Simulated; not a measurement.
# Ge (hcp type): how the settings move a single-point run

How sensitive is a single-point run of Ge (hcp type) to its settings? A reference run comes first, then one run with altered input.

Method: reference: DFT, PBEsol, all-electron PAW with datasets made for the crystal, scalar-relativistic.

## (1) The system as given

The structure is hexagonal, space group P6_3/mmc (No. 194). Conventional cell: a = 2.954 Å, b = 2.954 Å, c = 4.846 Å, α = 90.00°, β = 90.00°, γ = 120.00°. Ge (site symmetry -6m2) is surrounded by 12 Ge at 2.95 to 2.96 Å.

As a file:

```xyz
2
Lattice="2.9542 0.0000 0.0000 -1.4771 2.5584 0.0000 0.0000 0.0000 4.8458" Properties=species:S:1:pos:R:3 pbc="T T T"
Ge    0.0000    1.7056    1.2115
Ge    1.4771    0.8528    3.6344
```

## (2) The reference run

File input.yaml:

```yaml
crystal:
  lattice:
    - [2.954221834, 0.0, 0.0]
    - [-1.477110917, 2.5584311566, 0.0]
    - [0.0, 0.0, 4.8458459493]
  atoms:
    - { symbol: Ge, position: [0.3333333333, 0.6666666667, 0.25] }
    - { symbol: Ge, position: [0.6666666667, 0.3333333333, 0.75] }
kpoints:
  mp_grid: { grid: [16, 16, 9] }
scf:
  occupations: { method: fermi_dirac, width: 0.08 }
hamiltonian:
  xc: pbesol
  pseudopotentials: { kind: all_electron, datasets: crystal }
output:
  forces: true
  stress: true
  eigenvalues: true
```

Started as:

```bash
dft run input.yaml --threads 1 --pin off --max-ram 2048MiB --backend cpu --events-out ev --progress --plain --runs-dir out
```

The main lines of its log:

```text
[...]
Basis set: ecut = 140 eV, 135 PW (Γ), exchange–correlation on 30×30×48 points (8 copies of the dense FFT grid, shifted against one another)
[...]
k-points: 150 of 2304
[...]
SCF iter   1: F=—  HF=-114149.143122 eV  |F-HF|=—  |Δ(HF+E_count)|=         —  Δρ=1.13e-2  dr2=4.52e-2  ethr=6.87e-4  ⟨swp⟩=3.9  Hψ=10866  notcnv=0
preconditioner: auto → none  [metal: Δε(μ)=0.045 eV  Ē_g=11.503 eV  σ=0.080 eV  W_gap=0.14  n_scr=2 (ndim 8)  ℏωp=17.4 eV  f_vac=0.000  D(μ)=0.66/eV (n_scr^D=2)  sad-step TF]
SCF iter   2: F=—  HF=-114149.152759 eV  |F-HF|=—  |Δ(HF+E_count)|=   9.64e-3  Δρ=6.79e-3  dr2=1.64e-2  ethr=5.65e-4  ⟨swp⟩=2.1  Hψ=2206  notcnv=0  defer=6
[...]
SCF iter   6: F=—  HF=-114149.153531 eV  |F-HF|=—  |Δ(HF+E_count)|=   2.11e-7  Δρ=1.16e-5  dr2=4.01e-8  ethr=6.41e-9  ⟨swp⟩=3.0  Hψ=2817  notcnv=0  defer=1
SCF iter   7: F=-114149.153531 eV  HF=-114149.153531 eV  |F-HF|=4.37e-10  |Δ(HF+E_count)|=   4.42e-8  Δρ=1.05e-6  dr2=1.64e-10  ethr=5.02e-10  ⟨swp⟩=2.0  Hψ=2160  notcnv=0  defer=1
[...]
SCF converged after 7 iterations
Free energy (F): -114149.153544 eV
[...]
E sigma→0 (E₀):  -114149.146156 eV
[...]
Fermi energy:    13.195053 eV
[...]
  P = ⅓ Tr σ = 0.0410 GPa (0.410 kbar)
[...]
```

Run time: 7.7 s. Hardware: 1 thread of Intel Xeon 6975P-C (Granite Rapids), shared host; peak memory 0.43 GiB.

## (3) Changed: xc revpbe

input.yaml: that of step 2 with these lines changed.

```diff
@@ -13,3 +13,3 @@
 hamiltonian:
-  xc: pbesol
+  xc: revpbe
   pseudopotentials: { kind: all_electron, datasets: crystal }
```

Started as:

```bash
dft run input.yaml --threads 1 --pin off --max-ram 2048MiB --backend cpu --events-out ev --progress --plain --runs-dir out
```

The log of the run:

```text
hamiltonian.pseudopotentials.datasets: crystal makes datasets for this crystal and solves the spheres of its atoms anew in each pass: cutoff 140.0 eV, the density's 700.0 eV; for an error of 0.50 meV an atom under PBE, 1.0 meV for the cell; an energy difference from a run of another recipe may be off by several times the error for the cell, under r2SCAN by more, where some 0.1 meV an atom stays at smaller errors; Ge in spheres of 1.376 Å, 4 of its electrons in bands, 10 on its site; only band paths and densities of states list, in semicore columns, the levels of the semicore shells that are solved separately: 3d of Ge
band count auto-derived: 10 (N_el = 8.0; filled up to band 4; 8 by the electrons, moments and atoms)
Engine: dft
Pseudopotentials: kind: all_electron
Pseudopotential: Ge, paw, valence charge 14, recommended cutoff 140 eV (normal), Koelling and Harmon's equation, gaussian nucleus
Functional definition: revPBE
  parameter kappa = 1.245
  parameter beta = 0.06672455060314922
  exchange = pbe_x(kappa = kappa, mu = beta*pi^2/3)
  correlation = pbe_c(beta = beta)
Crystal: 2 atoms, lattice volume = 36.626 Å³
Basis set: ecut = 140 eV, 135 PW (Γ), exchange–correlation on 30×30×48 points (8 copies of the dense FFT grid, shifted against one another)
Bands: 10, of which v1, the nominal top of the filled ones, is band 4 counted from 1 (3 counted from 0)
Symmetry: 24 space group operations
Space group: P63/mmc (ITA 194), of the structure as read, at distance tolerance 3.3e-5 Å
k-points: 150 of 2304
Non-local potential: Ge, projectors of the file, l = 0: 1, l = 1: 1
PAW form: soft (Blöchl's): semilocal exchange-correlation on the pseudo side does not see the compensation charge
PAW one-centre angular grid: Ge, 110 points (default); XC on its mesh's 1911 points in the sphere
Initial density: superposition of atomic densities (neutral atoms: chi_scale 0, normalization atom)
Initial wavefunctions: pseudopotential atomic-orbital guess
Functional: x = revpbe(κ = 1.245, μ = 0.2195149727645171), c = pbe(β = 0.06672455060314922)
iter 1 solved again at ethr=8.54e-4 eV; its pass at ethr=1.00e-1 eV (dr2=6.83e-2 eV) is discarded
SCF iter   1: F=—  HF=-114240.063870 eV  |F-HF|=—  |Δ(HF+E_count)|=         —  Δρ=1.22e-2  dr2=5.84e-2  ethr=8.54e-4  ⟨swp⟩=3.9  Hψ=10862  notcnv=0
preconditioner: auto → none  [metal: Δε(μ)=0.058 eV  Ē_g=11.482 eV  σ=0.080 eV  W_gap=0.18  n_scr=2 (ndim 8)  ℏωp=17.4 eV  f_vac=0.000  D(μ)=0.64/eV (n_scr^D=2)  sad-step TF]
SCF iter   2: F=—  HF=-114240.072003 eV  |F-HF|=—  |Δ(HF+E_count)|=   8.13e-3  Δρ=7.71e-3  dr2=2.34e-2  ethr=7.30e-4  ⟨swp⟩=2.1  Hψ=2215  notcnv=0  defer=5
iter 3 solved again at ethr=4.69e-6 eV; its pass at ethr=2.92e-4 eV (dr2=3.75e-4 eV) is discarded
SCF iter   3: F=—  HF=-114240.069413 eV  |F-HF|=—  |Δ(HF+E_count)|=   2.59e-3  Δρ=1.00e-3  dr2=3.74e-4  ethr=4.69e-6  ⟨swp⟩=2.0  Hψ=8378  notcnv=0  defer=3
SCF iter   4: F=—  HF=-114240.068586 eV  |F-HF|=—  |Δ(HF+E_count)|=   8.28e-4  Δρ=3.46e-4  dr2=3.87e-5  ethr=4.67e-6  ⟨swp⟩=2.8  Hψ=2387  notcnv=0  defer=1
SCF iter   5: F=—  HF=-114240.068398 eV  |F-HF|=—  |Δ(HF+E_count)|=   1.88e-4  Δρ=4.56e-5  dr2=4.39e-7  ethr=4.84e-7  ⟨swp⟩=3.0  Hψ=2806  notcnv=0  defer=1
SCF iter   6: F=—  HF=-114240.068401 eV  |F-HF|=—  |Δ(HF+E_count)|=   2.67e-6  Δρ=1.87e-5  dr2=9.17e-8  ethr=5.48e-9  ⟨swp⟩=3.0  Hψ=2801  notcnv=0  defer=1
SCF iter   7: F=-114240.068400 eV  HF=-114240.068400 eV  |F-HF|=8.80e-9  |Δ(HF+E_count)|=   8.81e-8  Δρ=2.55e-6  dr2=2.30e-9  ethr=1.15e-9  ⟨swp⟩=2.9  Hψ=2604  notcnv=0
SCF 1 converged in 7 iterations: F = -114240.068405 eV  dr2 = 2.30e-9
  Residual-converged pass: ⟨swp⟩=2.3  Hψ=1976  notcnv=0  max |occ|·‖R‖ = 5.3e-6 eV (tolerance 5.3e-6 eV)  dr2=2.33e-9  dr2_onsite=8.02e-9  max |Δocc| = 7.0e-10
SCF converged after 7 iterations
Free energy (F): -114240.068405 eV
Harris-Foulkes:  -114240.068405 eV  (|F-HF|=8.80e-9)
Internal energy: -114240.053858 eV  (E = F + TS)
E sigma→0 (E₀):  -114240.061131 eV
Entropy (-TS):   -0.014547 eV (-7.274 meV/atom)
Past the cutoff: the bands carry plane waves up to 1.75 times it, of which those up to 1.5 times it add -0.000158 eV an atom, each by itself; the spheres take 0.000067 eV an atom off the energy for waves past 1.75 times it
By the cutoff:   a pressure is off by up to 0.005 GPa (1.2 times the spheres' own share and the shells' term, over an atom's volume, and 0.004 GPa: a bound that held against runs at twice the plane waves)
Past the cutoffs: a stress includes 0.0004 GPa for waves and charges beyond them, in addition to the slope of what the spheres take
In the spheres:  the bands' charges fall short by 2.8e-6 e at most (sound up to 1e-3), those of shells solved beside the bands by 1.7e-7 e (sound up to 5e-4)
Fermi energy:    13.431144 eV
--- Per-component energies (eV) ---
  The terms above E_closure are by the made datasets' own strengths, without shells solved beside the bands.
--- Forces (eV/Å), atoms counted from 1 ---
  atom   1  Ge    -0.00000000    -0.00000000     0.00000000
  atom   2  Ge     0.00000000     0.00000000     0.00000000
  max |Σ_I F_I| component: 0.00e0 eV/Å
--- Stress (GPa, compression-positive) ---
        5.043011       0.000000       0.000000
        0.000000       5.043011       0.000000
        0.000000       0.000000       5.072860
  P = ⅓ Tr σ = 5.0530 GPa (50.530 kbar)
  It holds what live shells' own plane waves past their cutoff add
--- Band table (eV; the first three rows and the last of 150) ---
  k-point 0: bands = ["-0.0396", "5.4085", "7.6413", "20.4798", "20.4798", "22.4175", "22.4175", "22.7592"]
  k-point 1: bands = ["0.0389", "4.7803", "8.4237", "20.5405", "20.5405", "21.8083", "22.3846", "22.3846"]
  k-point 2: bands = ["0.2745", "3.7482", "9.9171", "19.8795", "20.7181", "20.7181", "22.2697", "22.2697"]
  k-point 149: bands = ["7.2499", "7.5630", "9.7042", "9.9768", "10.8442", "11.4744", "19.1431", "19.5635"]
```

It took 5.5 s on 1 thread of Intel Xeon 6975P-C (Granite Rapids), shared host; peak memory 0.42 GiB.

Total energies don't compare across a change of functional; the pressure goes from 0.0 to 5.1 GPa. At this fixed cell a higher pressure means that this functional prefers a larger volume than the reference.

## (4) Side by side

```
         run     ending   energy change  pressure (GPa)  gap (eV)  force (eV/Å)  cycles   time
   reference  converged               -             0.0      0.00          0.00       7  7.7 s
1: xc revpbe  converged  not comparable             5.1      0.00          0.00       7  5.5 s
```

Residual by cycle in the longest SCF loop of each run; runs are numbered as in the table. The quantity is the density residual dr2, in eV.

```
cycle  reference   run 1
    1     0.0452  0.0584
    2     0.0164  0.0234
    3     2.3e-4  3.7e-4
    4     1.7e-5  3.9e-5
    5     5.1e-7  4.4e-7
    6     4.0e-8  9.2e-8
    7    1.6e-10  2.3e-9
```

Total energies don't compare across a change of functional; the pressure goes from 0.0 to 5.1 GPa. At this fixed cell a higher pressure means that this functional prefers a larger volume than the reference.
